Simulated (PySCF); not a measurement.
# BSi2H5O2 (SMILES B1O[SiH2][SiH2]O1) at HF/aug-pc-1

What is the vertical singlet–triplet gap of BSi2H5O2 at HF/aug-pc-1? The job is set up through a Python script.

Program for the calculation: PySCF 2.14.0.

### Step 1. The molecule

BSi2H5O2 has 10 atoms, charge 0, and is taken as a singlet. As SMILES, `B1O[SiH2][SiH2]O1`. The coordinates come from a GFN2-xTB relaxation. This is one conformer, not always the lowest.

Bond lengths: B1–O2 1.348 Å, O2–Si3 1.656 Å, Si3–Si4 2.322 Å, B1–O5 1.348 Å, Si4–O5 1.656 Å, B1–H6 1.171 Å, Si3–H7 1.466 Å, Si3–H8 1.465 Å, Si4–H9 1.465 Å, Si4–H10 1.465 Å. Some angles: B1–O2–Si3 120.9°, O2–B1–O5 118.5°, O2–Si3–Si4 89.9°, Si3–Si4–O5 89.9°, B1–O5–Si4 120.8°, O2–B1–H6 120.7°, O5–B1–H6 120.8°, O2–Si3–H7 103.7°, O2–Si3–H8 103.7°, Si4–Si3–H7 120.5°.

### Step 2. The energy at HF/aug-pc-1

File calc.py:

```python
from pyscf import gto

system = gto.Mole()
system.atom = '''
B     -1.479610     0.349090    -0.376610
O     -1.119430    -0.920330    -0.102800
Si     0.444310    -1.292580     0.295900
Si     1.027390     0.944790     0.078150
O     -0.538350     1.312400    -0.316990
H     -2.585350     0.609290    -0.660260
H      0.839940    -2.266840    -0.724980
H      0.329270    -1.899920     1.623920
H      1.794660     1.403000    -1.083170
H      1.287170     1.761110     1.266830
'''
system.charge = 0
system.basis = 'aug-pc-1'
system.max_memory = 1860
system.verbose = 4
system.build()

myscf = system.RHF()
myscf.conv_tol = 1e-10
myscf.kernel()
if not myscf.converged:
    myscf = myscf.newton().run(myscf.mo_coeff, myscf.mo_occ)

e_tot = myscf.e_tot
print(f'total energy: {e_tot:.8f} hartree')
```

Launch:

```bash
$ OMP_NUM_THREADS=1 python calc.py
```

Output:

```text
PySCF version 2.14.0

[... 64 lines left out ...]
converged SCF energy = -755.299772400056
total energy: -755.29977240 hartree
```

Run time: 12 s. Hardware: 1 thread of Arm Neoverse V1, shared host; peak memory 0.89 GiB.

### Step 3. The triplet

File job.py:

```python
from pyscf import gto, scf

mol = gto.M(
    atom='''
B   -1.479610   0.349090  -0.376610
O   -1.119430  -0.920330  -0.102800
Si   0.444310  -1.292580   0.295900
Si   1.027390   0.944790   0.078150
O   -0.538350   1.312400  -0.316990
H   -2.585350   0.609290  -0.660260
H    0.839940  -2.266840  -0.724980
H    0.329270  -1.899920   1.623920
H    1.794660   1.403000  -1.083170
H    1.287170   1.761110   1.266830
''',
    charge=0,
    spin=2,
    basis='aug-pc-1',
    verbose=3,
    max_memory=1860,
)

myscf = scf.UHF(mol)
myscf.conv_tol = 1e-10
myscf.kernel()
if not myscf.converged:
    myscf = myscf.newton().run(myscf.mo_coeff, myscf.mo_occ)

energy = myscf.e_tot
print('E = %.10f Eh' % energy)
```

Launch:

```bash
$ OMP_NUM_THREADS=1 python job.py
```

Output:

```text
WARN: HOMO 0.00511753853855401 >= LUMO -0.292129863934495

WARN: HOMO -0.181756578773394 >= LUMO -0.219525449550608

converged SCF energy = -755.091252345864  <S^2> = 2.0059364  2S+1 = 3.003955
E = -755.0912523459 Eh
```

It took 28 s on 1 thread of Arm Neoverse V1, shared host; peak memory 0.88 GiB.

### Step 4. Outcome

Level: HF/aug-pc-1.

```
                                        quantity          value
                           singlet: total energy  -755.29977 Eh
                          singlet: dipole moment         2.52 D
                            singlet: HOMO energy      -11.13 eV
                            singlet: LUMO energy        0.73 eV
                          singlet: HOMO–LUMO gap       11.86 eV
                           triplet: total energy  -755.09125 Eh
                          triplet: dipole moment         0.65 D
     triplet: HOMO energy (highest over α and β)       -4.95 eV
      triplet: LUMO energy (lowest over α and β)       -2.82 eV
                                   triplet: ⟨S²⟩          2.006
vertical energy of the triplet above the singlet       5.674 eV
```

In words: At this shape the triplet lies 5.67 eV (547 kJ/mol) above the singlet. Mulliken charges (singlet) run from -0.91 on O5 to +1.09 on B1; in a basis this large or diffuse they mean little.
